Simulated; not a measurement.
# Phosphorene P, cell of 4 atoms

Aim: the perfect cell at several levels of theory (PBEsol, HSE06 and r²SCAN), as the reference that defects and stacks are counted from.

Program: an electronic-structure code, PAW, plane waves. These are calculated values, not measurements.

## Step 1: The starting cell

4 atoms (4 P); a = 3.285 Å, b = 4.433 Å, c = 18.000 Å, α = 90.00°, β = 90.00°, γ = 90.00°.

Plan of the steps: (2) PBEsol single point at a 9×9×1 mesh, on 1 × NVIDIA GB300 with 8 threads of Arm Neoverse-V2; (3) HSE06 single point at a 9×9×1 mesh, on 1 × NVIDIA GB300 with 8 threads of Arm Neoverse-V2; (4) r²SCAN single point at a 9×9×1 mesh, on 1 × NVIDIA GB300 with 8 threads of Arm Neoverse-V2.

## Step 2: Single point with PBEsol

in.yaml reads:

```yaml
crystal:
  lattice:
    - [3.285207, 0.000000, 0.000000]
    - [0.000000, 4.432690, 0.000000]
    - [0.000000, 0.000000, 18.000000]
  atoms:
    - { symbol: P, position: [0.000000, 0.082485, 0.558767] }
    - { symbol: P, position: [0.500000, 0.417516, 0.558767] }
    - { symbol: P, position: [0.000000, 0.917516, 0.441233] }
    - { symbol: P, position: [0.500000, 0.582485, 0.441233] }
kpoints:
  mp_grid: { grid: [9, 9, 1] }
  band_path: { path: [VBM, CBM], npoints: 2 }
hamiltonian:
  xc: pbesol
scf:
  occupations: { method: fermi_dirac, width: 0.01 }
output:
  forces: true
  eigenvalues: true
  stress: true
  populations: true
```

What it wrote:

```text
Pseudopotentials: kind: paw
Functional definition: PBEsol
  exchange = pbesol_x
  correlation = pbesol_c
Crystal: 4 atoms, lattice volume = 262.121 Å³
Basis set: ecut = 420 eV, 5141 PW (Γ), exchange–correlation on 48×60×250 points (8 copies of the dense FFT grid, shifted against one another)
Bands: 14, of which v1, the nominal top of the filled ones, is band 10 counted from 1 (9 counted from 0)
Symmetry: 8 space group operations
Space group: Pmna (ITA 53), of the structure as read, at distance tolerance 6.4e-5 Å
k-points: 25 of 81
Non-local potential: P, projectors of the file, l = 0: 2, l = 1: 2, l = 2: 2
PAW form: soft (Blöchl's): semilocal exchange-correlation on the pseudo side does not see the compensation charge
PAW frozen core: P, regenerated for the run's functional, and the local potential with it (the file was generated under x = pbe(κ = 0.804, μ = 0.2195149727645171), c = pbe(β = 0.06672455060314922))
PAW one-centre angular grid: P, 110 points (default); XC on 64 Gauss nodes
Initial density: superposition of atomic densities (neutral atoms: chi_scale 0, normalization atom), corrected by the library's trained network
Initial wavefunctions: pseudopotential atomic-orbital guess
Functional: x = pbesol(κ = 0.804, μ = 0.12345679012345678), c = pbesol(β = 0.046)
SCF iter   1: F=—  HF=-2959.930944 eV  |F-HF|=—  |Δ(HF+E_count)|=         —  Δρ=1.91e-3  dr2=1.09e-2  ethr=1.77e-3  ⟨swp⟩=10.5  Hψ=3338  notcnv=0
preconditioner: auto → Resta (q_TF=auto, 1.777 Å⁻¹)  ε∞=2.3  [insulator: Δε(μ)=0.680 eV  Ē_g=8.836 eV  σ=0.010 eV  W_gap=1.00  n_scr=24 (ndim 8)  ℏωp=10.3 eV  f_vac=0.643  D(μ)=0.00/eV (n_scr^D=0)  ε∞_Penn≈2.3  vacuum switching on, ρ_ref=5.7e-3 e/Å³]
SCF iter   2: F=—  HF=-2959.929927 eV  |F-HF|=—  |Δ(HF+E_count)|=   1.02e-3  Δρ=8.74e-4  dr2=1.97e-3  ethr=5.44e-5  ⟨swp⟩=3.0  Hψ=947  notcnv=0
SCF iter   3: F=—  HF=-2959.929851 eV  |F-HF|=—  |Δ(HF+E_count)|=   7.61e-5  Δρ=1.34e-4  dr2=4.87e-5  ethr=9.85e-6  ⟨swp⟩=3.4  Hψ=740  notcnv=0
SCF iter   4: F=—  HF=-2959.929831 eV  |F-HF|=—  |Δ(HF+E_count)|=   2.04e-5  Δρ=3.59e-5  dr2=3.67e-6  ethr=2.44e-7  ⟨swp⟩=2.8  Hψ=710  notcnv=0
SCF iter   5: F=—  HF=-2959.929834 eV  |F-HF|=—  |Δ(HF+E_count)|=   3.25e-6  Δρ=9.78e-6  dr2=4.30e-7  ethr=1.83e-8  ⟨swp⟩=2.2  Hψ=587  notcnv=0
SCF iter   6: F=-2959.929834 eV  HF=-2959.929834 eV  |F-HF|=1.44e-8  |Δ(HF+E_count)|=   2.54e-7  Δρ=2.05e-6  dr2=1.14e-8  ethr=5.00e-10  ⟨swp⟩=8.0  Hψ=2056  notcnv=0
SCF 1 converged in 6 iterations: F = -2959.929834 eV  dr2 = 1.14e-8
NSCF: frozen V_eff on 16 k-points, pencils in batches of 32, up to order 64
NSCF: frozen V_eff on 16 k-points, pencils in batches of 32, up to order 64
NSCF: frozen V_eff on 10 k-points, pencils in batches of 32, up to order 64
NSCF: frozen V_eff on 13 k-points, pencils in batches of 32, up to order 64
NSCF: frozen V_eff on 4 k-points
NSCF: frozen V_eff on 6 k-points
NSCF: frozen V_eff on 4 k-points
NSCF: frozen V_eff on 8 k-points
NSCF: frozen V_eff on 1 k-points
NSCF: frozen V_eff on 5 k-points
NSCF: frozen V_eff on 1 k-points
NSCF: frozen V_eff on 5 k-points
NSCF: frozen V_eff on 1 k-points
NSCF: frozen V_eff on 3 k-points
SCF converged after 6 iterations
Free energy (F): -2959.929834 eV
Harris-Foulkes:  -2959.929834 eV  (|F-HF|=1.44e-8)
Internal energy: -2959.929834 eV  (E = F + TS)
E sigma→0 (E₀):  -2959.929834 eV
Fermi energy:    -1.104046 eV
--- Per-component energies (eV) ---
  E_band       = -153.984545
  E_kinetic    = 280.154496
  E_local      = -4652.641797  (includes V_loc(G=0)·N_el)
  E_nonlocal   = 136.506721
  E_hartree    = 2176.926208
  E_xc         = -242.914631
  E_vxc        = -241.249531  (∫ρ·V_xc dr)
  E_paw        = -2216.505495  (= ΣΔE_a)
  E_vpaw       = -30.610524  (= ΣTr[D̂ρ^β])
  E_aug_tail   = 0.000012  (compensation charges beyond the density's cutoff)
  E_ewald      = 1558.360267
  E_core_change = 0.184384  (= ΣΔE_core)
  E_smearing   = -0.000000  (= −TS)
  E_closure    = 0.000000  (closes the sum)
  Σ components = -2959.929834   (vs F -2959.929834, Δ=0.00e0)
--- Forces (eV/Å), atoms counted from 1 ---
  atom   1  P     -0.00000000     0.00372355     0.00433930
  atom   2  P      0.00000000    -0.00372355     0.00433930
  atom   3  P      0.00000000    -0.00372355    -0.00433930
  atom   4  P     -0.00000000     0.00372355    -0.00433930
  max |Σ_I F_I| component: 2.78e-17 eV/Å
--- Stress (GPa, compression-positive) ---
       -0.022195       0.000000       0.000000
        0.000000      -0.009166       0.000000
        0.000000       0.000000       0.011051
  P = ⅓ Tr σ = -0.0068 GPa (-0.068 kbar)
--- Band table (eV; the first three rows and the last of 25) ---
  k-point 0: bands = ["-16.7066", "-14.0514", "-10.5148", "-7.3174", "-6.2529", "-5.9544", "-4.9407", "-3.3705", "-3.2149", "-1.4523", "-0.7575", "0.0211", "1.2302", "1.9961"]
  k-point 1: bands = ["-16.6391", "-14.1227", "-10.6087", "-7.6244", "-5.9309", "-5.9134", "-4.8878", "-3.2520", "-2.9907", "-1.9633", "-0.3052", "0.0726", "1.0991", "1.9018"]
  k-point 2: bands = ["-16.4399", "-14.3521", "-10.7298", "-8.3225", "-5.7262", "-5.1258", "-4.7334", "-3.3714", "-2.7412", "-2.2152", "0.2025", "0.3865", "0.7384", "1.7325"]
  k-point 24: bands = ["-13.6756", "-13.4130", "-11.3003", "-11.0098", "-7.0729", "-6.7331", "-6.0553", "-5.7143", "-2.9100", "-2.7275", "0.8830", "1.1313", "2.1385", "2.7199"]
--- Löwdin populations: 4 sites ---
  site symbol       q [e]
     0      P      4.9096
     1      P      4.9096
     2      P      4.9096
     3      P      4.9096
  spilling = 0.018079 (of n_electrons = 20.000000)
```

Wall time 3.4 s (1 × NVIDIA GB300 with 8 threads of Arm Neoverse-V2, shared host); peak host memory 1.5 GiB.

At a 9×9×1 mesh the filled levels end at -1.452 eV and the empty ones begin at -0.758 eV, a spacing of 0.69 eV.

Between the zone's band edges, which the band path joins, the gap is 0.688 eV.

## Step 3: HSE06 single point

Changes to in.yaml since step 2:

```diff
@@ -14,3 +14,3 @@
 hamiltonian:
-  xc: pbesol
+  xc: hse06
 scf:
@@ -20,3 +20,2 @@
   eigenvalues: true
-  stress: true
   populations: true
```

From the report of the run (the log itself wasn't saved):

| item | value |
| --- | --- |
| plane waves | 5141 |
| k points | 25 |
| bands | 14 |
| electrons | 20 |
| SCF iterations | 15 |
| outer exchange loops | 2 |
| free energy (eV) | -3024.4178 |
| E at zero smearing (eV) | -3024.4178 |
| Fermi energy (eV) | -1.140 |
| largest force (eV/Å) | 0.232 on atom 1 |

Wall time 57 s (1 × NVIDIA GB300 with 8 threads of Arm Neoverse-V2, shared host); peak host memory 3.6 GiB.

At a 9×9×1 mesh the filled levels end at -1.834 eV and the empty ones begin at -0.446 eV, a spacing of 1.39 eV.

Between the zone's band edges, which the band path joins, the gap is 1.388 eV.

## Step 4: r²SCAN on the same atoms

Changes to in.yaml since step 3:

```diff
@@ -14,3 +14,3 @@
 hamiltonian:
-  xc: hse06
+  xc: r2scan
 scf:
```

The log of this run was not kept. Its report gave:

| item | value |
| --- | --- |
| plane waves | 6575 |
| k points | 25 |
| bands | 14 |
| electrons | 20 |
| SCF iterations | 6 |
| free energy (eV) | -3036.4858 |
| E at zero smearing (eV) | -3036.4858 |
| Fermi energy (eV) | -1.120 |
| largest force (eV/Å) | 0.247 on atom 1 |

It took 3.5 s on 1 × NVIDIA GB300 with 8 threads of Arm Neoverse-V2, shared host; peak host memory 1.8 GiB.

Spacing of the frontier levels at a 9×9×1 mesh: 0.90 eV (-1.571 to -0.671 eV).

Between the zone's band edges, which the band path joins, the gap is 0.898 eV.

## Step 5: What came out

| level | time | top filled to lowest empty (eV) | gap over the zone (eV) | energy (eV/atom) | pressure (GPa) |
| --- | --- | --- | --- | --- | --- |
| PBEsol | 3.4 s (GPU) | 0.69 | 0.69 | -739.9825 | -0.01 |
| HSE06 | 57 s (GPU) | 1.39 | 1.39 | -756.1044 | - |
| r²SCAN | 3.5 s (GPU) | 0.90 | 0.90 | -759.1214 | - |

**What this shows.** At the same k points, PBEsol gives a spacing 0.69 eV smaller and r²SCAN gives a spacing 0.49 eV smaller than the 1.39 eV of HSE06. The HSE06 single point took about 17 times as long as the PBEsol one on the same kind of device.
